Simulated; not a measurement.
# Nb started on an H site and an H vacancy in rocksalt LiH, 63 atoms, charge +1

Wanted: geometry, frontier levels and spin of the defect cell, compared across PBEsol and r²SCAN.

Program: an electronic-structure code, PAW, plane waves. These are calculated values, not measurements.

**1. Starting point**

63 atoms (30 H, 1 Nb, 32 Li); a = 7.960 Å, b = 7.960 Å, c = 7.960 Å, α = 90.00°, β = 90.00°, γ = 90.00°. All atoms were shaken off their sites by about 0.02 Å along each axis. Defect site 1: (0.250, 0.500, 0.500). Defect site 2: (0.000, 0.250, 0.000). Starting moments add up to 2 μB.

Steps to follow: (2) PBEsol relaxation at the single k point (¼, ¼, ¼), on 12 threads of AMD EPYC 7R43; (3) r²SCAN single point at the single k point (¼, ¼, ¼), on 12 threads of AMD EPYC 7R43.

**2. PBEsol relaxation in the fixed cell**

Input file in.yaml:

```yaml
crystal:
  lattice:
    - [7.959938, 0.000000, 0.000000]
    - [0.000000, 7.959938, 0.000000]
    - [0.000000, 0.000000, 7.959938]
  atoms:
    - { symbol: H, position: [0.249707, 0.999223, 0.998863] }
    - { symbol: H, position: [0.250726, 0.000473, 0.501617] }
    - { symbol: H, position: [0.248941, 0.501999, 0.000514] }
    - { symbol: H, position: [0.748565, 0.002505, 0.999539] }
    - { symbol: H, position: [0.752440, 0.004121, 0.500517] }
    - { symbol: H, position: [0.749801, 0.496273, 0.003245] }
    - { symbol: H, position: [0.748300, 0.502536, 0.499179] }
    - { symbol: H, position: [0.992858, 0.248723, 0.502920] }
    - { symbol: H, position: [0.000841, 0.749825, 0.002928] }
    - { symbol: H, position: [0.001826, 0.750744, 0.500262] }
    - { symbol: H, position: [0.501765, 0.250772, 0.000622] }
    - { symbol: H, position: [0.504133, 0.250498, 0.500642] }
    - { symbol: H, position: [0.495461, 0.749461, 0.998046] }
    - { symbol: H, position: [0.503587, 0.750935, 0.503171] }
    - { symbol: H, position: [0.997248, 0.000609, 0.248266] }
    - { symbol: H, position: [0.002154, 0.004876, 0.751784] }
    - { symbol: H, position: [0.999539, 0.502538, 0.248947] }
    - { symbol: H, position: [0.003844, 0.499297, 0.748573] }
    - { symbol: H, position: [0.502954, 0.001960, 0.252324] }
    - { symbol: H, position: [0.499908, 0.000123, 0.746875] }
    - { symbol: H, position: [0.505757, 0.501979, 0.245010] }
    - { symbol: H, position: [0.493454, 0.504408, 0.750074] }
    - { symbol: H, position: [0.250352, 0.249000, 0.251793] }
    - { symbol: H, position: [0.247051, 0.254855, 0.749291] }
    - { symbol: H, position: [0.250803, 0.751761, 0.250036] }
    - { symbol: H, position: [0.249298, 0.748019, 0.756756] }
    - { symbol: H, position: [0.747013, 0.242446, 0.247270] }
    - { symbol: H, position: [0.752147, 0.247430, 0.748199] }
    - { symbol: H, position: [0.750933, 0.751001, 0.250715] }
    - { symbol: H, position: [0.749736, 0.748727, 0.753151] }
    - { symbol: Nb, position: [0.248866, 0.497915, 0.500618], spin: 0.154 }
    - { symbol: Li, position: [0.999811, 0.994981, 0.002928], spin: 0.154 }
    - { symbol: Li, position: [0.002430, 0.000036, 0.495994] }
    - { symbol: Li, position: [0.999731, 0.501418, 0.998257], spin: 0.154 }
    - { symbol: Li, position: [0.003371, 0.498958, 0.499228], spin: 0.154 }
    - { symbol: Li, position: [0.498317, 0.002829, 0.999329] }
    - { symbol: Li, position: [0.496986, 0.995584, 0.501376] }
    - { symbol: Li, position: [0.502746, 0.497652, 0.998230] }
    - { symbol: Li, position: [0.501018, 0.503723, 0.499699], spin: 0.154 }
    - { symbol: Li, position: [0.252002, 0.249361, 0.997853], spin: 0.154 }
    - { symbol: Li, position: [0.254023, 0.252452, 0.506030], spin: 0.154 }
    - { symbol: Li, position: [0.251205, 0.751046, 0.000300] }
    - { symbol: Li, position: [0.249144, 0.753942, 0.497202], spin: 0.154 }
    - { symbol: Li, position: [0.751367, 0.249836, 0.000262], spin: 0.154 }
    - { symbol: Li, position: [0.746033, 0.252172, 0.499491] }
    - { symbol: Li, position: [0.751869, 0.752883, 0.996004] }
    - { symbol: Li, position: [0.752279, 0.749718, 0.500742] }
    - { symbol: Li, position: [0.247714, 0.999612, 0.249683] }
    - { symbol: Li, position: [0.243666, 0.001030, 0.748449] }
    - { symbol: Li, position: [0.250484, 0.497922, 0.246599], spin: 0.154 }
    - { symbol: Li, position: [0.249688, 0.501450, 0.747959], spin: 0.154 }
    - { symbol: Li, position: [0.745455, 0.004489, 0.252168] }
    - { symbol: Li, position: [0.750722, 0.000332, 0.754490] }
    - { symbol: Li, position: [0.748293, 0.504211, 0.249382] }
    - { symbol: Li, position: [0.749160, 0.501480, 0.748285] }
    - { symbol: Li, position: [0.000942, 0.252231, 0.252693], spin: 0.154 }
    - { symbol: Li, position: [0.999953, 0.250326, 0.749687], spin: 0.154 }
    - { symbol: Li, position: [0.000264, 0.751117, 0.255508] }
    - { symbol: Li, position: [0.002482, 0.750950, 0.751200] }
    - { symbol: Li, position: [0.496080, 0.247467, 0.246855] }
    - { symbol: Li, position: [0.504364, 0.247521, 0.749204] }
    - { symbol: Li, position: [0.496590, 0.745981, 0.250022] }
    - { symbol: Li, position: [0.494919, 0.748740, 0.750176] }
  symmetry: { detect: false }
kpoints:
  mp_grid: { grid: [1, 1, 1], shift: [0.25, 0.25, 0.25] }
hamiltonian:
  xc: pbesol
total_charge: 1
magnetization:
  spin_polarized: true
scf:
  occupations: { method: fermi_dirac, width: 0.01 }
relax:
  f_tol: 0.03
  max_steps: 80
  escape_saddle: false
  adjacent_minimum: "off"
output:
  forces: true
  eigenvalues: true
  populations: true
  charged_corrections: { epsilon: 12.9 }
  write_density: true
  write_potential: true
  elf: true
  volumetric_format: npy
```

On the command line:

```bash
$ dft run in.yaml --threads 12 --pin off --max-ram 22800MiB --runs-dir r --events-out ev --progress --plain
```

Log:

```text
Pseudopotentials: kind: paw
Functional definition: PBEsol
  exchange = pbesol_x
  correlation = pbesol_c
Crystal: 63 atoms, lattice volume = 504.347 Å³
Basis set: ecut = 420 eV, 9795 PW (Γ), exchange–correlation on 108×108×108 points (8 copies of the dense FFT grid, shifted against one another)
Bands: 134, of which v1, the nominal top of the filled ones, is band 69 counted from 1 (68 counted from 0)
Symmetry: 1 space group operations
k-points: 1
Non-local potential: H, projectors of the file, l = 0: 2, l = 1: 1
Non-local potential: Nb, projectors of the file, l = 0: 3, l = 1: 2, l = 2: 2, l = 3: 1
Non-local potential: Li, projectors of the file, l = 0: 3, l = 1: 2, l = 2: 1
PAW form: soft (Blöchl's): semilocal exchange-correlation on the pseudo side does not see the compensation charge
PAW frozen core: Nb, regenerated for the run's functional, and the local potential with it (the file was generated under x = pbe(κ = 0.804, μ = 0.2195149727645171), c = pbe(β = 0.06672455060314922))
PAW one-centre angular grid: H, 110 points (default); XC on 64 Gauss nodes
PAW one-centre angular grid: Nb, 590 points (default); XC on 64 Gauss nodes
PAW one-centre angular grid: Li, 110 points (default); XC on 64 Gauss nodes
Initial density: superposition of atomic densities (chi_scale 0.1, normalization cell, long waves kept (reshape's long-wave potential 0.09 eV rms))
Starting moments: Σ|m| = 2.002 μB on 13 of 63 sites
Initial wavefunctions: pseudopotential atomic-orbital guess
Functional: x = pbesol(κ = 0.804, μ = 0.12345679012345678), c = pbesol(β = 0.046)
SCF iter   1: F=—  HF=-11477.211067 eV  |F-HF|=—  |Δ(HF+E_count)|=         —  Δρ=2.67e-2 (↑2.67e-2 ↓2.65e-2)  dr2=1.33e1  dr2_m=3.59e-1  M=0.976 μB ∫|m|=1.865 μB  β_m=0.30  ethr=3.10e-3  ⟨swp⟩=5.0  Hψ=1056  notcnv=0  defer=84
Mixer restart at iter 1: flushing history
[... from here the SCF cycle lines were not kept, up to the last twenty ...]
preconditioner: auto → Kerker (q_TF=auto, 2.198 Å⁻¹)  [metal: Δε(μ)=0.001 eV  Ē_g=10.267 eV  σ=0.010 eV  W_gap=0.03  n_scr=80 (ndim 8)  ℏωp=13.4 eV  f_vac=0.000  D(μ)=50.21/eV (n_scr^D=618)]
spin=Collinear: Kerker preconditioning applied to the charge; magnetization (m = ρ↑ − ρ↓) channel mixes plain (no charge-response kernel on spin).
SCF iter   2: F=—  HF=-11475.373489 eV  |F-HF|=—  |Δ(HF+E_count)|=    1.84e0  Δρ=1.97e-2 (↑1.95e-2 ↓1.97e-2)  dr2=7.82e0  dr2_m=2.69e-1  M=0.617 μB ∫|m|=1.955 μB  β_m=0.65  ethr=3.10e-3  ⟨swp⟩=1.5  Hψ=312  notcnv=0  defer=91
[... 11 lines of SCF cycles left out ...]
SCF iter  11: F=—  HF=-11475.508494 eV  |F-HF|=—  |Δ(HF+E_count)|=   8.95e-7  Δρ=8.82e-6 (↑8.82e-6 ↓5.25e-6)  dr2=1.39e-6  dr2_m=1.50e-7  M=4.002 μB ∫|m|=5.483 μB  β_m=0.94  ethr=6.35e-8  ⟨swp⟩=2.0  Hψ=338  notcnv=0  defer=119
SCF iter  12: F=-11475.508495 eV  HF=-11475.508495 eV  |F-HF|=1.05e-7  |Δ(HF+E_count)|=   7.45e-7  Δρ=2.16e-6 (↑1.66e-6 ↓2.16e-6)  dr2=1.45e-7  dr2_m=8.20e-9  M=4.002 μB ∫|m|=5.482 μB  ethr=1.01e-9  ⟨swp⟩=18.0  Hψ=2540  notcnv=0
SCF 1 converged in 12 iterations: F = -11475.508495 eV  dr2 = 1.45e-7
relax step   1: F+E_penalty+E_count = -11475.50849477 eV  Δ(F+E_penalty+E_count) = +0.000e0 eV  max|allowed force component| = 4.472e0 eV/Å  Δτ_max = 0.0000 Å  (12 SCF iters, dr2 threshold 2.25e-5 eV, accepted)
[... from here on, the SCF cycles and remarks between the steps are left out, and one step in 2 is shown ...]
relax step   2: F+E_penalty+E_count = -11478.90611270 eV  Δ(F+E_penalty+E_count) = -3.398e0 eV  max|allowed force component| = 2.417e0 eV/Å  Δτ_max = 0.1948 Å  (6 SCF iters, dr2 threshold 1.00e-4 eV, accepted)
relax step   4: F+E_penalty+E_count = -11480.88367642 eV  Δ(F+E_penalty+E_count) = -8.812e-1 eV  max|allowed force component| = 2.233e-1 eV/Å  Δτ_max = 0.1952 Å  (6 SCF iters, dr2 threshold 1.00e-4 eV, accepted)
relax step   6: F+E_penalty+E_count = -11481.13308624 eV  Δ(F+E_penalty+E_count) = -7.012e-2 eV  max|allowed force component| = 2.021e-1 eV/Å  Δτ_max = 0.1436 Å  (6 SCF iters, dr2 threshold 2.65e-6 eV, accepted)
relax step   8: F+E_penalty+E_count = -11481.51565892 eV  Δ(F+E_penalty+E_count) = -2.429e-1 eV  max|allowed force component| = 5.240e-1 eV/Å  Δτ_max = 0.1947 Å  (5 SCF iters, dr2 threshold 1.00e-4 eV, accepted)
relax step  10: F+E_penalty+E_count = -11482.26305540 eV  Δ(F+E_penalty+E_count) = -4.746e-1 eV  max|allowed force component| = 1.142e0 eV/Å  Δτ_max = 0.1956 Å  (25 SCF iters, dr2 threshold 1.00e-4 eV, accepted)
relax step  12: F+E_penalty+E_count = -11482.85799962 eV  Δ(F+E_penalty+E_count) = -3.517e-1 eV  max|allowed force component| = 1.059e0 eV/Å  Δτ_max = 0.1683 Å  (6 SCF iters, dr2 threshold 1.00e-4 eV, accepted)
relax step  14: F+E_penalty+E_count = -11483.31899444 eV  Δ(F+E_penalty+E_count) = -2.999e-1 eV  max|allowed force component| = 6.316e-1 eV/Å  Δτ_max = 0.2000 Å  (7 SCF iters, dr2 threshold 1.00e-4 eV, accepted)
relax step  16: F+E_penalty+E_count = -11483.70353995 eV  Δ(F+E_penalty+E_count) = -1.725e-1 eV  max|allowed force component| = 2.435e-1 eV/Å  Δτ_max = 0.2000 Å  (8 SCF iters, dr2 threshold 3.98e-5 eV, accepted)
relax step  18: F+E_penalty+E_count = -11483.86069412 eV  Δ(F+E_penalty+E_count) = -7.005e-2 eV  max|allowed force component| = 1.530e-1 eV/Å  Δτ_max = 0.2000 Å  (8 SCF iters, dr2 threshold 4.30e-5 eV, accepted)
relax step  20: F+E_penalty+E_count = -11484.15151004 eV  Δ(F+E_penalty+E_count) = -2.268e-1 eV  max|allowed force component| = 8.988e-1 eV/Å  Δτ_max = 0.1963 Å  (18 SCF iters, dr2 threshold 3.92e-6 eV, accepted)
relax step  22: F+E_penalty+E_count = -11484.77859650 eV  Δ(F+E_penalty+E_count) = -2.213e-1 eV  max|allowed force component| = 3.095e-1 eV/Å  Δτ_max = 0.1970 Å  (6 SCF iters, dr2 threshold 1.00e-4 eV, accepted)
relax step  24: F+E_penalty+E_count = -11485.13456649 eV  Δ(F+E_penalty+E_count) = -1.388e-1 eV  max|allowed force component| = 2.023e-1 eV/Å  Δτ_max = 0.1951 Å  (5 SCF iters, dr2 threshold 4.09e-5 eV, accepted)
relax step  26: F+E_penalty+E_count = -11485.26312471 eV  Δ(F+E_penalty+E_count) = -2.098e-2 eV  max|allowed force component| = 1.198e-1 eV/Å  Δτ_max = 0.1957 Å  (7 SCF iters, dr2 threshold 1.18e-6 eV, accepted)
relax step  28: F+E_penalty+E_count = -11485.28685568 eV  Δ(F+E_penalty+E_count) = -2.350e-2 eV  max|allowed force component| = 3.970e-2 eV/Å  Δτ_max = 0.0721 Å  (5 SCF iters, dr2 threshold 1.66e-5 eV, accepted)
relax step  30: F+E_penalty+E_count = -11485.28827420 eV  Δ(F+E_penalty+E_count) = -1.171e-3 eV  max|allowed force component| = 2.101e-2 eV/Å  Δτ_max = 0.0534 Å  (7 SCF iters, accepted)
SCF converged after 7 iterations
Magnetization: 0.0000 μB (69.0000 up, 69.0000 down)
Absolute magnetization: 0.0000 μB (∫|ρ↑−ρ↓|, with the PAW one-centre terms)
Spin contamination: 0.0000 ħ² per cell (⟨S²⟩ above its minimum at these occupations)
Per-site moments (μB) at R_I (Å): [(5.977775242926142e-8, 0.7781850065289372), (6.2867298299178375e-9, 0.7643637893655648), (2.2271286075675882e-8, 0.7838973923481247), (-1.2577911236376417e-8, 0.7419212174227588), (-5.6192031489604606e-9, 0.7239567006982577), (-3.484033947277479e-8, 0.7984398290734821), (2.6320253875814185e-8, 0.7715722420231705), (2.1382495461115004e-8, 0.7145026203538128), (-4. [...]
Free energy (F): -11485.288274 eV
Harris-Foulkes:  -11485.288274 eV  (|F-HF|=8.47e-9)
Internal energy: -11485.288274 eV  (E = F + TS)
E sigma→0 (E₀):  -11485.288274 eV
Fermi energy:    3.937732 eV
--- Per-component energies (eV) ---
  E_band       = -2996.534673
  E_kinetic    = 1518.693358
  E_local      = -5526.482053  (includes V_loc(G=0)·N_el)
  E_nonlocal   = -894.540536
  E_hartree    = 1708.486966
  E_xc         = -787.331841
  E_vxc        = -1009.817004  (∫ρ·V_xc dr)
  E_paw        = -3659.782921  (= ΣΔE_a)
  E_vpaw       = -501.333054  (= ΣTr[D̂ρ^β])
  E_aug_tail   = -0.033599  (compensation charges beyond the density's cutoff)
  E_ewald      = -3844.486356
  E_core_change = 0.188709  (= ΣΔE_core)
  E_smearing   = -0.000000  (= −TS)
  E_closure    = -0.000000  (closes the sum)
  E_deformation_potential = 13.172457  (in the stress; not in F)
  Σ components = -11485.288274   (vs F -11485.288274, Δ=0.00e0)
--- Forces (eV/Å), atoms counted from 1 ---
  atom   1  H     -0.00279106     0.00441226     0.00306857
  atom   2  H     -0.00401218    -0.00387223    -0.00515822
  atom   3  H      0.00869614     0.00202828     0.00064134
[... 3 atoms left out ...]
  atom   7  H      0.00311961     0.00266405    -0.01324083
[... 8 atoms left out ...]
  atom  16  H     -0.00432865     0.00326519     0.02100990
  atom  17  H     -0.00150641    -0.00250692     0.00035608
[... 5 atoms left out ...]
  atom  23  H     -0.00305088     0.00461710    -0.00147860
  atom  24  H     -0.00292521    -0.00713303     0.00937922
  atom  25  H      0.00690176     0.00804279    -0.00967978
[... 5 atoms left out ...]
  atom  31  Nb     0.00773531    -0.01444649    -0.00054553
[... 2 atoms left out ...]
  atom  34  Li    -0.00266411     0.00508239    -0.00150769
  atom  35  Li    -0.01118212     0.00052686    -0.00058164
[... 4 atoms left out ...]
  atom  40  Li     0.01000839     0.00163739     0.00233193
[... 2 atoms left out ...]
  atom  43  Li     0.00208144     0.00215634    -0.01992078
[... 5 atoms left out ...]
  atom  49  Li     0.01331358    -0.00664716    -0.00314485
  atom  50  Li    -0.00467601    -0.00208423     0.00816024
[... 5 atoms left out ...]
  atom  56  Li    -0.00008177     0.00339412     0.00501633
[... 2 atoms left out ...]
  atom  59  Li     0.00794055     0.00156995    -0.00895058
[... 4 atoms left out ...]
  max |Σ_I F_I| component: 1.27e-5 eV/Å
--- Charged-cell corrections in eV (Makov–Payne, q = +1.000 e, ε = 12.900) ---
  F (periodic)     = -11485.288274  (uncorrected; the corrections below are reported, never added to it)
  E_corr1          = +0.198942  (monopole, q²α_M/2εL)
  F Makov-Payne    = -11485.089332  (F + E_corr1; no measured alignment; for a localised charge, not one spread in a band: unchecked)
--- Band table (eV) ---
[... 2 lines left out ...]
--- Relaxed structure (30 steps of the walk, 30 accepted, 0 SCFs on fresh bases) ---
  F+E_penalty+E_count = -11485.28827420 eV   max|allowed force component| = 2.101e-2 eV/Å
  atoms:
    - { symbol: H, position: [0.24178436846844548, 0.993836657514123, 1.0094347193907458] }
    - { symbol: H, position: [0.24199139285972454, -0.002881363051262296, 0.4996180831098517] }
    - { symbol: H, position: [0.24041847764402344, 0.5136873537547276, 0.007240113547274855] }
[... 13 atoms left out ...]
    - { symbol: H, position: [0.9876808755752042, 0.5017369579180887, 0.250093253738775] }
[... 5 atoms left out ...]
    - { symbol: H, position: [0.2258701886768495, 0.23788822617287667, 0.23875756348622212] }
[... 7 atoms left out ...]
    - { symbol: Nb, position: [0.46725187696179693, 0.513207077044719, 0.4901074207398911] }
[... 2 atoms left out ...]
    - { symbol: Li, position: [0.9940845188833977, 0.5152197753119723, 1.0058851840330252] }
    - { symbol: Li, position: [-0.006438795968909478, 0.5109672988295858, 0.4958259598322566] }
[... 4 atoms left out ...]
    - { symbol: Li, position: [0.24562172172688806, 0.25102562025777736, 1.0088529363771894] }
[... 9 atoms left out ...]
    - { symbol: Li, position: [0.2290860030268898, 0.47957889545075794, 0.2432593472252689] }
[... 5 atoms left out ...]
    - { symbol: Li, position: [-0.01415372783965981, 0.24811538852365664, 0.24789733605814013] }
[... 7 atoms left out; the next input holds them all, rounded ...]
--- Löwdin populations: 63 sites ---
  site symbol       q [e]    m [muB]
     0      H      1.5564     0.0000
     1      H      1.5470     0.0000
     2      H      1.5332     0.0000
[... 13 atoms left out ...]
    16      H      1.5362    -0.0000
[... 5 atoms left out ...]
    22      H      1.5615    -0.0000
[... 7 atoms left out ...]
    30     Nb     13.6439     0.0000
[... 2 atoms left out ...]
    33     Li      2.4439    -0.0000
    34     Li      2.3648     0.0000
[... 4 atoms left out ...]
    39     Li      2.5659     0.0000
[... 9 atoms left out ...]
    49     Li      2.3858     0.0000
[... 5 atoms left out ...]
    55     Li      2.4487    -0.0000
[... 7 atoms left out ...]
  spilling = 0.016181 (of n_electrons = 138.000000)
```

Wall time 2.1 min (12 threads of AMD EPYC 7R43, shared host); peak memory 1.4 GiB.

The moments did not stay on the atoms that were seeded.

Recorded steps of the relaxation, one in 2:

```csv
accepted step,energy change (eV),largest force component (eV/Å),SCF cycles
1,0.000,4.472,12
3,-4.494,1.607,6
5,-5.554,0.206,6
7,-5.764,0.525,5
9,-6.280,0.433,7
11,-6.998,1.894,7
13,-7.511,0.985,6
15,-8.023,0.355,7
17,-8.282,0.302,8
19,-8.416,0.124,9
21,-9.049,0.702,6
23,-9.487,0.459,6
25,-9.734,0.083,7
27,-9.755,0.129,7
29,-9.779,0.040,8
30,-9.780,0.021,7
```

Largest shifts, less the median shift:

```csv
atom,shift (Å),dx,dy,dz
Li39,2.616,1.824,-1.849,-0.308
H24,2.533,-0.056,1.746,-1.834
Li45,1.856,1.075,-1.015,1.122
Nb31,1.825,1.820,0.089,-0.093
H25,1.357,0.728,-0.828,0.791
Li57,0.501,0.163,0.465,0.090
Li53,0.413,-0.262,-0.255,0.193
Li33,0.347,0.157,-0.257,-0.172
```

The shell about the placed atom Nb31 (Å):

```csv
atom,before (Å),after (Å),own shift (Å)
H25,2.839,1.900,1.300
H21,2.885,1.921,0.191
H24,2.768,1.926,2.552
H14,2.858,1.939,0.144
H12,2.830,1.985,0.215
H22,2.781,1.996,0.120
H7,3.976,1.997,0.262
Li43,2.038,2.701,0.290
```

Top filled level 3.626 eV, lowest empty level 4.250 eV: 0.62 eV apart at the single k point (¼, ¼, ¼).

Density in a lattice plane of the grid's cell (edges 7.96 and 7.96 Å, at 0.509 of the third edge), which holds H and Nb and Li.

Values in e/Å³, 12 rows by 12 columns:
```
0.16 0.07 0.15 0.25 0.11 0.07 0.13 0.07 0.17 0.30 0.12 0.07
0.25 0.12 0.09 0.58 0.07 0.14 0.21 0.09 0.08 0.24 0.07 0.15
1.33 0.22 0.50 6.95 0.14 0.43 1.35 0.20 0.67 7.98 0.13 0.40
0.33 0.13 0.09 0.14 0.13 0.28 0.46 0.18 0.10 0.20 0.07 0.19
0.19 0.08 0.22 0.40 0.28 1.29 1.71 0.32 0.21 0.19 0.08 0.07
8.51 0.16 0.35 0.86 0.52 4.69 5.14 0.86 0.69 0.93 0.13 0.40
0.35 0.07 0.12 0.21 0.34 2.35 2.95 0.43 0.31 0.33 0.10 0.07
0.29 0.12 0.07 0.14 0.18 0.28 0.45 0.23 0.12 0.14 0.07 0.17
1.51 0.23 0.80 4.71 0.11 0.25 1.16 0.31 0.47 7.97 0.15 0.40
0.29 0.13 0.10 0.24 0.07 0.11 0.22 0.13 0.09 0.51 0.08 0.17
0.39 0.08 0.18 0.35 0.14 0.08 0.39 0.08 0.17 0.28 0.12 0.08
8.34 0.17 0.37 1.51 0.24 0.67 7.92 0.13 0.40 1.49 0.22 0.38
```
Columns run along the first of these edges and rows up along the second, over one cell in 12 and 12 even steps from the bottom left corner. Atoms in the plane (fractional): H at (0.24, 0.01), H at (0.74, 1.00), H at (0.72, 0.49), H at (0.99, 0.25), H at (0.99, 0.74), H at (0.48, 0.74), Nb at (0.47, 0.49), Li at (0.99, 0.01), Li at (0.99, 0.50), Li at (0.49, 0.01), Li at (0.24, 0.76), Li at (0.74, 0.24), Li at (0.74, 0.75).

ELF in the same plane.

Values, 12 rows by 12 columns:
```
0.05 0.07 0.70 0.91 0.56 0.03 0.04 0.08 0.87 0.97 0.60 0.04
0.94 0.52 0.03 0.26 0.05 0.72 0.92 0.40 0.03 0.10 0.07 0.76
1.01 0.88 0.23 1.01 0.05 0.98 0.99 0.84 0.30 0.96 0.04 0.99
0.98 0.56 0.08 0.06 0.18 0.45 0.70 0.51 0.07 0.09 0.07 0.91
0.07 0.08 0.86 0.93 0.22 0.48 0.60 0.23 0.64 0.86 0.27 0.05
0.95 0.05 0.97 1.00 0.16 0.64 0.47 0.30 0.93 0.99 0.73 0.25
0.15 0.04 0.54 0.55 0.22 0.71 0.70 0.19 0.75 0.96 0.45 0.03
0.97 0.62 0.03 0.06 0.30 0.20 0.44 0.43 0.12 0.04 0.08 0.84
0.99 0.88 0.34 0.94 0.06 0.75 1.00 0.92 0.18 0.95 0.05 0.99
0.96 0.55 0.04 0.09 0.06 0.48 0.89 0.59 0.03 0.23 0.05 0.80
0.16 0.06 0.82 0.98 0.73 0.02 0.19 0.07 0.81 0.95 0.56 0.03
0.95 0.05 0.98 1.00 0.91 0.31 0.96 0.05 0.99 1.00 0.91 0.18
```
Columns run along the first of these edges and rows up along the second, over one cell in 12 and 12 even steps from the bottom left corner. Atoms in the plane (fractional): H at (0.24, 0.01), H at (0.74, 1.00), H at (0.72, 0.49), H at (0.99, 0.25), H at (0.99, 0.74), H at (0.48, 0.74), Nb at (0.47, 0.49), Li at (0.99, 0.01), Li at (0.99, 0.50), Li at (0.49, 0.01), Li at (0.24, 0.76), Li at (0.74, 0.24), Li at (0.74, 0.75).

Both are smooth fields of the valence electrons: close to the nuclei they are not physical.

Maxima of ELF outside the ion cores: 1.00 at H; 0.97 between the atoms, 1.6 Å from Li.

[end of part 1 of 2]
